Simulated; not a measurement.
# Au: a trial structure relaxed, part 2 of 3

Aim: relax a trial structure of Au and see where it ends.

DFT PBE, scalar-relativistic, plane waves, PAW. The steps go on from the part before.

## Step 3: Rough relaxation on the coarse mesh

Contents of input.yaml:

```yaml
crystal:
  lattice:
    - [2.33555, 0.0, 0.0]
    - [0.0, 4.265268, 0.0]
    - [0.0, 0.0, 14.0]
  atoms:
    - { symbol: Au, position: [0.0, 0.5, 0.5] }
  periodic: [true, true, false]
basis:
  ecutwfc: 420
kpoints:
  mp_grid: { grid: [8, 4, 1] }
hamiltonian:
  xc: pbe
scf:
  occupations: { method: gaussian, width: 0.1 }
  lower_state_search: "off"
output:
  forces: true
  stress: true
  eigenvalues: true
relax:
  adjacent_minimum: "off"
  f_tol: 0.04
  max_steps: 70
  cell: { stress_2d_tol: 0.16 }
```

Launch:

```bash
$ dft run input.yaml --threads 1 --pin off --max-ram 2048MiB --backend cpu --events-out ev --progress --plain --runs-dir out
```

Log:

```text
Warning: crystal.periodic: the lattice vector that does not repeat stood 0.000° off the slab's normal, 14.000 Å along it as the deck builds it. The run solves the slab on a vector along the normal, 23.800 Å long, with every atom where it was (on the deck's vector they left 14.00 Å outside them, and the widest stretch free of ions among them is 0.00 Å). A fractional position that the run reports is one of the run's cell, which starts as this one, and not of the deck's: it goes into a deck with that cell's vectors. The slab on that cell runs as it stands in a deck that lists each atom with its symbol and moment, types crystal.periodic and leaves out crystal.checkpoint, crystal.saddle_side, crystal.structure_sha256, crystal.space_group, crystal.setting, crystal.reduce_to_primitive, crystal.supercell, crystal.defects and each atom's wyckoff. Where those keys changed the vectors of the plane, lay the indices of each lattice_plane and lattice_line anew on these rows. Along the normal they count this vector already. An outside_sphere can name other atoms there (type this run's as sites). In the order of the run's atom list the slab is: crystal.lattice: [[2.33555, 0.0, 0.0], [0.0, 4.265268, 0.0], [0.0, 0.0, 23.8]]; position: [0.0, 0.5, 0.29411764705882354];
Warning: RAYON_NUM_THREADS=1 ignored (pool sized by the plan → 1); use --threads N
crystal.periodic: the lattice vector that does not repeat stood 0.000° off the slab's normal, 14.000 Å along it as the deck builds it. The run solves the slab on a vector along the normal, 23.800 Å long, with every atom where it was (on the deck's vector they left 14.00 Å outside them, and the widest stretch free of ions among them is 0.00 Å). A fractional position that the run reports is one of the run's cell, which starts as this one, and not of the deck's: it goes into a deck with that cell's vectors. The slab on that cell runs as it stands in a deck that lists each atom with its symbol and moment, types crystal.periodic and leaves out crystal.checkpoint, crystal.saddle_side, crystal.structure_sha256, crystal.space_group, crystal.setting, crystal.reduce_to_primitive, crystal.supercell, crystal.defects and each atom's wyckoff. Where those keys changed the vectors of the plane, lay the indices of each lattice_plane and lattice_line anew on these rows. Along the normal they count this vector already. An outside_sphere can name other atoms there (type this run's as sites). In the order of the run's atom list the slab is: crystal.lattice: [[2.33555, 0.0, 0.0], [0.0, 4.265268, 0.0], [0.0, 0.0, 23.8]]; position: [0.0, 0.5, 0.29411764705882354];
Engine: dft, aarch64-unknown-linux-gnu
Pseudopotentials: kind: paw
Pseudopotential: Au, paw, valence charge 19, recommended cutoff 420 eV (normal), Au.paw
Functional definition: PBE
  parameter kappa = 0.804
  parameter beta = 0.06672455060314922
  exchange = pbe_x(kappa = kappa, mu = beta*pi^2/3)
  correlation = pbe_c(beta = beta)
Crystal: 1 atoms, lattice volume = 237.090 Å³
Basis set: ecut = 420 eV, 4587 PW (Γ), exchange–correlation on 32×60×320 points (8 copies of the dense FFT grid, shifted against one another)
Bands: 14, of which v1, the nominal top of the filled ones, is band 10 counted from 1 (9 counted from 0)
Symmetry: 8 space group operations
Space group: Pmmm (ITA 47), of the structure as read, at distance tolerance 6.2e-5 Å
k-points: 15 of 32
Non-local potential: Au, projectors of the file, l = 0: 3, l = 1: 2, l = 2: 2, l = 3: 1
PAW form: soft (Blöchl's): semilocal exchange-correlation on the pseudo side does not see the compensation charge
PAW one-centre angular grid: Au, 590 points (default); XC on 64 Gauss nodes
Initial density: superposition of atomic densities (neutral atoms: chi_scale 0, normalization atom), corrected by the library's trained network
Initial wavefunctions: pseudopotential atomic-orbital guess
Functional: x = pbe(κ = 0.804, μ = 0.2195149727645171), c = pbe(β = 0.06672455060314922)
SCF iter   1: F=—  HF=-13147.587748 eV  |F-HF|=—  |Δ(HF+E_count)|=         —  Δρ=3.06e-3  dr2=1.22e-2  ethr=1.77e-3  ⟨swp⟩=9.8  Hψ=1643  notcnv=0
preconditioner: auto → LDOS  [metal: Δε(μ)=0.006 eV  Ē_g=9.578 eV  σ=0.100 eV  W_gap=0.03  n_scr=26 (ndim 8)  ℏωp=8.0 eV  f_vac=0.825  D(μ)=2.83/eV (n_scr^D=10)  β→1.0]
SCF iter   2: F=—  HF=-13147.587837 eV  |F-HF|=—  |Δ(HF+E_count)|=   8.90e-5  Δρ=1.77e-3  dr2=7.07e-3  ethr=6.43e-5  ⟨swp⟩=3.3  Hψ=635  notcnv=0  defer=6
SCF iter   3: F=—  HF=-13147.586440 eV  |F-HF|=—  |Δ(HF+E_count)|=   1.40e-3  Δρ=6.63e-4  dr2=4.79e-4  ethr=3.72e-5  ⟨swp⟩=2.4  Hψ=361  notcnv=0  defer=6
SCF iter   4: F=—  HF=-13147.586355 eV  |F-HF|=—  |Δ(HF+E_count)|=   8.49e-5  Δρ=2.34e-4  dr2=4.52e-5  ethr=2.52e-6  ⟨swp⟩=3.1  Hψ=447  notcnv=0  defer=6
SCF iter   5: F=—  HF=-13147.586264 eV  |F-HF|=—  |Δ(HF+E_count)|=   9.13e-5  Δρ=5.32e-5  dr2=2.59e-6  ethr=2.38e-7  ⟨swp⟩=2.6  Hψ=349  notcnv=0  defer=6
SCF iter   6: F=—  HF=-13147.586265 eV  |F-HF|=—  |Δ(HF+E_count)|=   1.56e-6  Δρ=1.15e-5  dr2=1.24e-7  ethr=1.36e-8  ⟨swp⟩=3.1  Hψ=370  notcnv=0  defer=6
iter 7 did not close the SCF: its close was put off until two iterations running show no level that it waits for move by more than its bar (scf_convergence_deferred on its scf_iter line)
SCF iter   7: F=-13147.586266 eV  HF=-13147.586266 eV  |F-HF|=5.67e-8  |Δ(HF+E_count)|=   5.65e-7  Δρ=1.45e-6  dr2=2.23e-9  ethr=5.26e-10  ⟨swp⟩=13.9  Hψ=1301  notcnv=0
iter 8 did not close the SCF: its close was put off until two iterations running show no level that it waits for move by more than its bar (scf_convergence_deferred on its scf_iter line)
SCF iter   8: F=-13147.586266 eV  HF=-13147.586266 eV  |F-HF|=3.21e-9  |Δ(HF+E_count)|=   5.41e-8  Δρ=3.32e-7  dr2=9.59e-11  ethr=1.17e-11  ⟨swp⟩=4.6  Hψ=855  notcnv=0
SCF iter   9: F=-13147.586266 eV  HF=-13147.586266 eV  |F-HF|=8.37e-11  |Δ(HF+E_count)|=   3.17e-9  Δρ=3.47e-8  dr2=1.06e-12  ethr=1.00e-12  ⟨swp⟩=3.4  Hψ=719  notcnv=0
SCF 1 converged in 9 iterations: F = -13147.586266 eV  dr2 = 1.06e-12
relax step   1: F+E_penalty+E_count = -13147.58626589 eV  Δ(F+E_penalty+E_count) = +0.000e0 eV  max|allowed force component| = 0.000e0 eV/Å  Δτ_max = 0.0000 Å  P = +5.868 N/m  Ω = 237.090 Å³  fix = [c, alpha, beta]  reactions: c +0.000 N/m  (9 SCF iters, dr2 threshold 1.00e-7 eV, accepted)
Crystal: 1 atoms, lattice volume = 248.416 Å³
Basis set: ecut = 420 eV, 4817 PW (Γ), exchange–correlation on 32×60×320 points (8 copies of the dense FFT grid, shifted against one another)
Initial density: handed on by an earlier stage of this run
Initial wavefunctions: those handed on with the density
iter 1 solved again at ethr=2.46e-4 eV; its pass at ethr=3.10e-3 eV (dr2=4.67e-2 eV) is discarded
SCF iter   1: F=—  HF=-13147.840857 eV  |F-HF|=—  |Δ(HF+E_count)|=         —  Δρ=4.85e-3  dr2=4.76e-2  ethr=2.46e-4  ⟨swp⟩=2.1  Hψ=1669  notcnv=0
preconditioner: auto → LDOS  [insulator: Δε(μ)=0.224 eV  Ē_g=9.337 eV  σ=0.100 eV  W_gap=0.74  n_scr=26 (ndim 8)  ℏωp=7.8 eV  f_vac=0.828  D(μ)=2.41/eV (n_scr^D=10)  ε∞_Penn≈1.7  β→1.0]
SCF iter   2: F=—  HF=-13147.840360 eV  |F-HF|=—  |Δ(HF+E_count)|=   4.96e-4  Δρ=5.40e-3  dr2=7.44e-2  ethr=2.46e-4  ⟨swp⟩=3.6  Hψ=492  notcnv=0  defer=1
SCF iter   3: F=—  HF=-13147.828576 eV  |F-HF|=—  |Δ(HF+E_count)|=   1.18e-2  Δρ=3.76e-4  dr2=1.29e-4  ethr=2.46e-4  ⟨swp⟩=2.8  Hψ=442  notcnv=0  defer=1
SCF iter   4: F=—  HF=-13147.828761 eV  |F-HF|=—  |Δ(HF+E_count)|=   1.85e-4  Δρ=1.85e-4  dr2=4.04e-5  ethr=6.78e-7  ⟨swp⟩=3.1  Hψ=422  notcnv=0  defer=1
SCF iter   5: F=—  HF=-13147.828733 eV  |F-HF|=—  |Δ(HF+E_count)|=   2.80e-5  Δρ=7.20e-5  dr2=8.72e-6  ethr=2.13e-7  ⟨swp⟩=2.3  Hψ=284  notcnv=0  defer=1
iter 6 did not close the SCF: its close was put off until two iterations running show no level that it waits for move by more than its bar (scf_convergence_deferred on its scf_iter line)
SCF iter   6: F=-13147.828742 eV  HF=-13147.828741 eV  |F-HF|=1.21e-6  |Δ(HF+E_count)|=   7.97e-6  Δρ=9.19e-6  dr2=9.54e-8  ethr=5.26e-10  ⟨swp⟩=12.1  Hψ=1521  notcnv=0
iter 7 did not close the SCF: its close was put off until two iterations running show no level that it waits for move by more than its bar (scf_convergence_deferred on its scf_iter line)
SCF iter   7: F=-13147.828742 eV  HF=-13147.828742 eV  |F-HF|=2.53e-8  |Δ(HF+E_count)|=   1.19e-6  Δρ=3.34e-6  dr2=2.50e-8  ethr=5.02e-10  ⟨swp⟩=6.4  Hψ=1034  notcnv=0
iter 8 did not close the SCF: its close was put off until two iterations running show no level that it waits for move by more than its bar (scf_convergence_deferred on its scf_iter line)
SCF iter   8: F=-13147.828742 eV  HF=-13147.828742 eV  |F-HF|=2.25e-9  |Δ(HF+E_count)|=   3.56e-8  Δρ=6.75e-7  dr2=8.63e-10  ethr=1.32e-10  ⟨swp⟩=5.0  Hψ=982  notcnv=0
SCF iter   9: F=-13147.828742 eV  HF=-13147.828742 eV  |F-HF|=3.49e-10  |Δ(HF+E_count)|=   2.43e-9  Δρ=6.58e-8  dr2=9.25e-12  ethr=4.54e-12  ⟨swp⟩=2.9  Hψ=760  notcnv=0
SCF 2 converged in 9 iterations: F = -13147.828742 eV  dr2 = 9.25e-12
relax step   2: F+E_penalty+E_count = -13147.82874246 eV  Δ(F+E_penalty+E_count) = -2.425e-1 eV  max|allowed force component| = 0.000e0 eV/Å  Δτ_max = 0.0000 Å  P = +2.187 N/m  Ω = 248.416 Å³  energy of the carried Pulay correction = -4.950e-4 eV  fix = [c, alpha, beta]  reactions: c +0.000 N/m  (9 SCF iters, dr2 threshold 1.00e-7 eV, accepted)
Crystal: 1 atoms, lattice volume = 252.787 Å³
Basis set: ecut = 420 eV, 4921 PW (Γ), exchange–correlation on 32×60×320 points (8 copies of the dense FFT grid, shifted against one another)
iter 1 solved again at ethr=2.30e-5 eV; its pass at ethr=3.10e-3 eV (dr2=4.37e-3 eV) is discarded
SCF iter   1: F=—  HF=-13147.910463 eV  |F-HF|=—  |Δ(HF+E_count)|=         —  Δρ=1.71e-3  dr2=4.34e-3  ethr=2.30e-5  ⟨swp⟩=3.1  Hψ=1676  notcnv=0
preconditioner: auto → LDOS  [insulator: Δε(μ)=0.361 eV  Ē_g=8.924 eV  σ=0.100 eV  W_gap=0.62  n_scr=26 (ndim 8)  ℏωp=7.7 eV  f_vac=0.826  D(μ)=2.33/eV (n_scr^D=8)  ε∞_Penn≈1.8  β→1.0]
SCF iter   2: F=—  HF=-13147.909525 eV  |F-HF|=—  |Δ(HF+E_count)|=   9.38e-4  Δρ=8.97e-4  dr2=1.61e-3  ethr=2.29e-5  ⟨swp⟩=2.9  Hψ=424  notcnv=0
SCF iter   3: F=—  HF=-13147.909356 eV  |F-HF|=—  |Δ(HF+E_count)|=   1.69e-4  Δρ=2.58e-4  dr2=8.70e-5  ethr=8.49e-6  ⟨swp⟩=2.9  Hψ=413  notcnv=0
SCF iter   4: F=—  HF=-13147.909308 eV  |F-HF|=—  |Δ(HF+E_count)|=   4.81e-5  Δρ=4.52e-5  dr2=3.10e-6  ethr=4.58e-7  ⟨swp⟩=3.1  Hψ=382  notcnv=0
SCF iter   5: F=—  HF=-13147.909309 eV  |F-HF|=—  |Δ(HF+E_count)|=   1.22e-6  Δρ=1.44e-5  dr2=2.00e-7  ethr=1.63e-8  ⟨swp⟩=3.1  Hψ=431  notcnv=0
iter 6 did not close the SCF: its close was put off until two iterations running show no level that it waits for move by more than its bar (scf_convergence_deferred on its scf_iter line)
SCF iter   6: F=-13147.909311 eV  HF=-13147.909310 eV  |F-HF|=2.23e-7  |Δ(HF+E_count)|=   1.18e-6  Δρ=2.76e-6  dr2=8.35e-9  ethr=5.26e-10  ⟨swp⟩=11.3  Hψ=1179  notcnv=0
iter 7 did not close the SCF: its close was put off until two iterations running show no level that it waits for move by more than its bar (scf_convergence_deferred on its scf_iter line)
SCF iter   7: F=-13147.909311 eV  HF=-13147.909311 eV  |F-HF|=8.41e-9  |Δ(HF+E_count)|=   2.18e-7  Δρ=3.51e-7  dr2=1.27e-10  ethr=4.40e-11  ⟨swp⟩=4.5  Hψ=895  notcnv=0
iter 8 did not close the SCF: its close was put off until two iterations running show no level that it waits for move by more than its bar (scf_convergence_deferred on its scf_iter line)
SCF iter   8: F=-13147.909311 eV  HF=-13147.909311 eV  |F-HF|=1.24e-10  |Δ(HF+E_count)|=   8.33e-9  Δρ=3.93e-8  dr2=2.68e-12  ethr=1.00e-12  ⟨swp⟩=2.8  Hψ=711  notcnv=0
SCF iter   9: F=-13147.909311 eV  HF=-13147.909311 eV  |F-HF|=9.09e-12  |Δ(HF+E_count)|=  1.31e-10  Δρ=2.59e-9  dr2=9.03e-15  ethr=1.00e-12  ⟨swp⟩=1.9  Hψ=605  notcnv=0
SCF 3 converged in 9 iterations: F = -13147.909311 eV  dr2 = 9.03e-15
relax step   3: F+E_penalty+E_count = -13147.90931058 eV  Δ(F+E_penalty+E_count) = -8.057e-2 eV  max|allowed force component| = 0.000e0 eV/Å  Δτ_max = 0.0000 Å  P = +0.283 N/m  Ω = 252.787 Å³  energy of the carried Pulay correction = -7.614e-4 eV  fix = [c, alpha, beta]  reactions: c +0.000 N/m  (9 SCF iters, dr2 threshold 1.00e-7 eV, accepted)
[... from here on, the SCF cycles and remarks between the steps are left out ...]
relax step   4: F+E_penalty+E_count = -13147.93490169 eV  Δ(F+E_penalty+E_count) = -2.559e-2 eV  max|allowed force component| = 0.000e0 eV/Å  Δτ_max = 0.0000 Å  P = -0.612 N/m  Ω = 250.419 Å³  energy of the carried Pulay correction = -7.949e-4 eV  fix = [c, alpha, beta]  reactions: c +0.000 N/m  (7 SCF iters, dr2 threshold 1.00e-7 eV, accepted)
relax step   5: F+E_penalty+E_count = -13147.99019396 eV  Δ(F+E_penalty+E_count) = -5.529e-2 eV  max|allowed force component| = 0.000e0 eV/Å  Δτ_max = 0.0000 Å  P = -1.053 N/m  Ω = 239.854 Å³  energy of the carried Pulay correction = -5.744e-4 eV  fix = [c, alpha, beta]  reactions: c +0.000 N/m  (8 SCF iters, dr2 threshold 1.00e-7 eV, accepted)
relax step   6: F+E_penalty+E_count = -13148.08009767 eV  Δ(F+E_penalty+E_count) = -8.990e-2 eV  max|allowed force component| = 0.000e0 eV/Å  Δτ_max = 0.0000 Å  P = -1.828 N/m  Ω = 229.882 Å³  energy of the carried Pulay correction = -3.582e-4 eV  fix = [c, alpha, beta]  reactions: c +0.000 N/m  (8 SCF iters, dr2 threshold 1.00e-7 eV, accepted)
relax step   7: F+E_penalty+E_count = -13148.19462826 eV  Δ(F+E_penalty+E_count) = -1.145e-1 eV  max|allowed force component| = 0.000e0 eV/Å  Δτ_max = 0.0000 Å  P = -2.604 N/m  Ω = 218.640 Å³  energy of the carried Pulay correction = -6.134e-5 eV  fix = [c, alpha, beta]  reactions: c +0.000 N/m  (8 SCF iters, dr2 threshold 1.00e-7 eV, accepted)
relax step   8: F+E_penalty+E_count = -13148.37739450 eV  Δ(F+E_penalty+E_count) = -1.828e-1 eV  max|allowed force component| = 0.000e0 eV/Å  Δτ_max = 0.0000 Å  P = -3.386 N/m  Ω = 206.684 Å³  energy of the carried Pulay correction = +2.963e-4 eV  fix = [c, alpha, beta]  reactions: c +0.000 N/m  (8 SCF iters, dr2 threshold 1.00e-7 eV, accepted)
relax step   9: F+E_penalty+E_count = -13148.59173015 eV  Δ(F+E_penalty+E_count) = -2.143e-1 eV  max|allowed force component| = 0.000e0 eV/Å  Δτ_max = 0.0000 Å  P = -4.065 N/m  Ω = 194.413 Å³  energy of the carried Pulay correction = +6.983e-4 eV  fix = [c, alpha, beta]  reactions: c +0.000 N/m  (8 SCF iters, dr2 threshold 1.00e-7 eV, accepted)
relax step  10: F+E_penalty+E_count = -13148.81537962 eV  Δ(F+E_penalty+E_count) = -2.236e-1 eV  max|allowed force component| = 0.000e0 eV/Å  Δτ_max = 0.0000 Å  P = -3.625 N/m  Ω = 181.689 Å³  energy of the carried Pulay correction = +1.157e-3 eV  fix = [c, alpha, beta]  reactions: c +0.000 N/m  (6 SCF iters, dr2 threshold 1.00e-7 eV, accepted)
relax step  11: F+E_penalty+E_count = -13148.92271474 eV  Δ(F+E_penalty+E_count) = -1.073e-1 eV  max|allowed force component| = 0.000e0 eV/Å  Δτ_max = 0.0000 Å  P = +0.189 N/m  Ω = 166.342 Å³  energy of the carried Pulay correction = +1.856e-3 eV  fix = [c, alpha, beta]  reactions: c +0.000 N/m  (8 SCF iters, dr2 threshold 1.00e-7 eV, accepted)
relax step  12: F+E_penalty+E_count = -13148.92281495 eV  Δ(F+E_penalty+E_count) = -1.002e-4 eV  max|allowed force component| = 0.000e0 eV/Å  Δτ_max = 0.0000 Å  P = +0.012 N/m  Ω = 166.820 Å³  energy of the carried Pulay correction = +1.831e-3 eV  fix = [c, alpha, beta]  reactions: c +0.000 N/m  (4 SCF iters, dr2 threshold 1.00e-7 eV, accepted)
Basis set: ecut = 420 eV, 3263 PW (Γ), exchange–correlation on 36×36×320 points (8 copies of the dense FFT grid, shifted against one another)
Initial wavefunctions: pseudopotential atomic-orbital guess (no wavefunctions were taken with the density)
iter 1 solved again at ethr=4.22e-7 eV; its pass at ethr=3.10e-3 eV (dr2=8.02e-5 eV) is discarded
SCF iter   1: F=—  HF=-13148.915935 eV  |F-HF|=—  |Δ(HF+E_count)|=         —  Δρ=7.44e-4  dr2=2.69e-5  ethr=4.22e-7  ⟨swp⟩=5.7  Hψ=2517  notcnv=0
preconditioner: auto → none  [insulator: Δε(μ)=1.036 eV  Ē_g=9.963 eV  σ=0.100 eV  W_gap=1.00  n_scr=14 (ndim 8)  ℏωp=9.5 eV  f_vac=0.818  D(μ)=0.00/eV (n_scr^D=0)  ε∞_Penn≈1.9]
SCF iter   2: F=—  HF=-13148.920622 eV  |F-HF|=—  |Δ(HF+E_count)|=   4.69e-3  Δρ=3.72e-4  dr2=6.38e-6  ethr=1.42e-7  ⟨swp⟩=2.5  Hψ=357  notcnv=0
SCF iter   3: F=—  HF=-13148.922911 eV  |F-HF|=—  |Δ(HF+E_count)|=   2.29e-3  Δρ=2.91e-5  dr2=3.29e-7  ethr=3.36e-8  ⟨swp⟩=2.9  Hψ=421  notcnv=0
SCF iter   4: F=—  HF=-13148.922943 eV  |F-HF|=—  |Δ(HF+E_count)|=   3.20e-5  Δρ=6.08e-6  dr2=5.68e-8  ethr=1.73e-9  ⟨swp⟩=3.0  Hψ=411  notcnv=0
SCF iter   5: F=—  HF=-13148.922944 eV  |F-HF|=—  |Δ(HF+E_count)|=   1.76e-7  Δρ=2.66e-6  dr2=4.41e-9  ethr=2.99e-10  ⟨swp⟩=3.6  Hψ=423  notcnv=0
SCF iter   6: F=—  HF=-13148.922944 eV  |F-HF|=—  |Δ(HF+E_count)|=   3.02e-7  Δρ=5.27e-7  dr2=1.52e-10  ethr=2.32e-11  ⟨swp⟩=2.5  Hψ=369  notcnv=0
iter 7 met the thresholds in force, and the SCF goes on: an eigenvalue changes by 2.70 meV, over its tolerance of 1.02 meV (output.eigenvalues, Limitations)
SCF iter   7: F=-13148.922944 eV  HF=-13148.922944 eV  |F-HF|=6.02e-10  |Δ(HF+E_count)|=   2.05e-8  Δρ=1.86e-7  dr2=1.83e-11  ethr=1.00e-12  ⟨swp⟩=12.6  Hψ=1279  notcnv=0
SCF iter   8: F=-13148.922944 eV  HF=-13148.922944 eV  |F-HF|=2.73e-11  |Δ(HF+E_count)|=  6.09e-10  Δρ=1.08e-8  dr2=9.22e-14  ethr=1.00e-12  ⟨swp⟩=4.3  Hψ=920  notcnv=0
SCF 13 converged in 8 iterations: F = -13148.922944 eV  dr2 = 9.22e-14
relax step  13: F+E_penalty+E_count = -13148.92294395 eV  Δ(F+E_penalty+E_count) = -1.290e-4 eV  max|allowed force component| = 0.000e0 eV/Å  Δτ_max = 0.0000 Å  P = +0.046 N/m  Ω = 166.820 Å³  fix = [c, alpha, beta]  reactions: c +0.000 N/m  stress off target by 9.21e-2 N/m on what of the cell is left free  SCF on the basis re-selected at this cell (its energy is not comparable with the rows above)  (8 SCF iters)
basis re-selected at this cell: Δ(F+E_penalty+E_count) = -1.290e-4 eV, ΔP = +0.034 N/m vs the last step (what re-selecting the basis moved, of the pressure what is left beyond the Pulay correction that the steps carried, after the strain that the cell walked since its last selection, with what the two solves' SCF thresholds leave and, on support functions, any second-order correction that the steps lacked; it is no measure of the basis error at this ecutwfc). The dense FFT grid was sized anew with the basis: this SCF ran on 18×18×160 points, the steps before it on 16×30×160, so part of this shift can come from that change (see relax.cell in the input reference). This SCF's stress stands 9.21e-2 N/m from its target on what of the cell is left free (relax.cell.stress_2d_tol is 1.60e-1 N/m) and its largest allowed force component is 0.00e0 eV/Å (relax.f_tol is 4.00e-2 eV/Å): within both
SCF converged after 8 iterations
an eigenvalue changed by more than its tolerance at an iteration that met the thresholds in force, so the SCF went on 1 time: the last check found none over its tolerance
Free energy (F): -13148.922944 eV
Harris-Foulkes:  -13148.922944 eV  (|F-HF|=2.73e-11)
Internal energy: -13148.922944 eV  (E = F + TS)
E sigma→0 (E₀):  -13148.922944 eV
Fermi energy:    -5.543292 eV
--- Per-component energies (eV) ---
  E_band       = -681.862895
  E_kinetic    = 605.124640
  E_local      = -27130.911619  (includes V_loc(G=0)·N_el)
  E_nonlocal   = 73.870784
  E_hartree    = 13203.301962
  E_xc         = -227.257170
  E_vxc        = -274.032472  (∫ρ·V_xc dr)
  E_paw        = -9707.020951  (= ΣΔE_a)
  E_vpaw       = -362.519554  (= ΣTr[D̂ρ^β])
  E_aug_tail   = 0.001424  (compensation charges beyond the density's cutoff)
  E_ewald      = 10033.967986
  E_smearing   = -0.000000  (= −TS)
  E_closure    = -0.000000  (closes the sum)
  Σ components = -13148.922944   (vs F -13148.922944, Δ=0.00e0)
--- Forces (eV/Å), atoms counted from 1 ---
  atom   1  Au     0.00000000     0.00000000     0.00000000
  max |Σ_I F_I| component: 0.00e0 eV/Å
--- 2D stress c σ (N/m, compression-positive) ---
        0.092106       0.000000       0.000000
        0.000000      -0.000412       0.000000
        0.000000       0.000000       0.000000
  P = ½ c Tr σ = 0.0458 N/m
--- Band table (eV; the first three rows and the last of 15) ---
  k-point 0: bands = ["-109.9081", "-61.3338", "-61.3277", "-61.1242", "-12.2460", "-11.2544", "-8.3996", "-7.0734", "-6.9807", "-6.3626", "-3.8949", "-0.2347 (-0.2497°)", "0.1802", "0.8377"]
  k-point 1: bands = ["-109.8999", "-61.4951", "-61.3203", "-61.1088", "-11.2527", "-9.3345", "-8.6126", "-7.9329", "-7.3190", "-6.9456", "-1.8098", "1.0664 (1.0553°)", "1.5818", "2.1606"]
  k-point 2: bands = ["-109.8916", "-61.6594", "-61.3068", "-61.0934", "-10.7690", "-9.6684", "-8.1348", "-7.5325", "-6.8142", "-3.9066", "-1.4977", "1.1852", "4.1968", "4.8374"]
  k-point 14: bands = ["-109.8780", "-61.6302", "-61.5902", "-61.0677", "-11.0733", "-9.0737", "-8.9669", "-7.1598", "-5.0285", "1.0201", "1.0503", "3.8658", "6.3940", "6.9554"]
  ° read free of the cell's end (the report's vacuum.weakly_bound_levels)
--- Relaxed structure (12 steps of the walk, 12 accepted, 1 SCFs on fresh bases) ---
  F+E_penalty+E_count = -13148.92294395 eV   max|allowed force component| = 0.000e0 eV/Å   (the final SCF, on the basis selected at the relaxed cell)
  cell:  # Å, volume = 166.8204 Å³
    - [2.6641139180251505, 0.0, 0.0]
    - [0.0, 2.630991393854374, 0.0]
    - [0.0, 0.0, 23.8]
  atoms:
    - { symbol: Au, position: [0.0, 0.5, 0.2941176470588235] }
```

Wall time 40 s (1 thread of Arm Neoverse V2, shared host); peak memory 0.39 GiB.

Relaxation path:

| step | energy from step 1 (eV/cell) | largest force component (eV/Å) | area (Å²) |
| --- | --- | --- | --- |
| 1 | 0.0000 | 0.0000 | 9.962 |
| 2 | -0.2425 | 0.0000 | 10.438 |
| 3 | -0.3230 | 0.0000 | 10.621 |
| 4 | -0.3486 | 0.0000 | 10.522 |
| 5 | -0.4039 | 0.0000 | 10.078 |
| 6 | -0.4938 | 0.0000 | 9.659 |
| 7 | -0.6084 | 0.0000 | 9.187 |
| 8 | -0.7911 | 0.0000 | 8.684 |
| 9 | -1.0055 | 0.0000 | 8.169 |
| 10 | -1.2291 | 0.0000 | 7.634 |
| 11 | -1.3364 | 0.0000 | 6.989 |
| 12 | -1.3365 | 0.0000 | 7.009 |
| 13 | -1.3367 | 0.0000 | 7.009 |

Step 1 is the start. The plane-wave basis is chosen anew at step 13, where the geometry repeats and the energy can jump. The program itself set the box along c to 23.8 Å, to cut off the images.

|  | before | after |
| --- | --- | --- |
| a (Å) | 2.336 | 2.664 |
| b (Å) | 4.265 | 2.631 |
| γ (°) | 90.0 | 90.0 |
| area (Å²/atom) | 9.96 | 7.01 |
| thickness between outermost nuclei (Å) | 0.00 | 0.00 |
| shortest distance (Å) | 2.336 | 2.631 |
| layer group | pmmm (No. 37) | pmmm (No. 37) |

(Continued in part 3 of 3.)
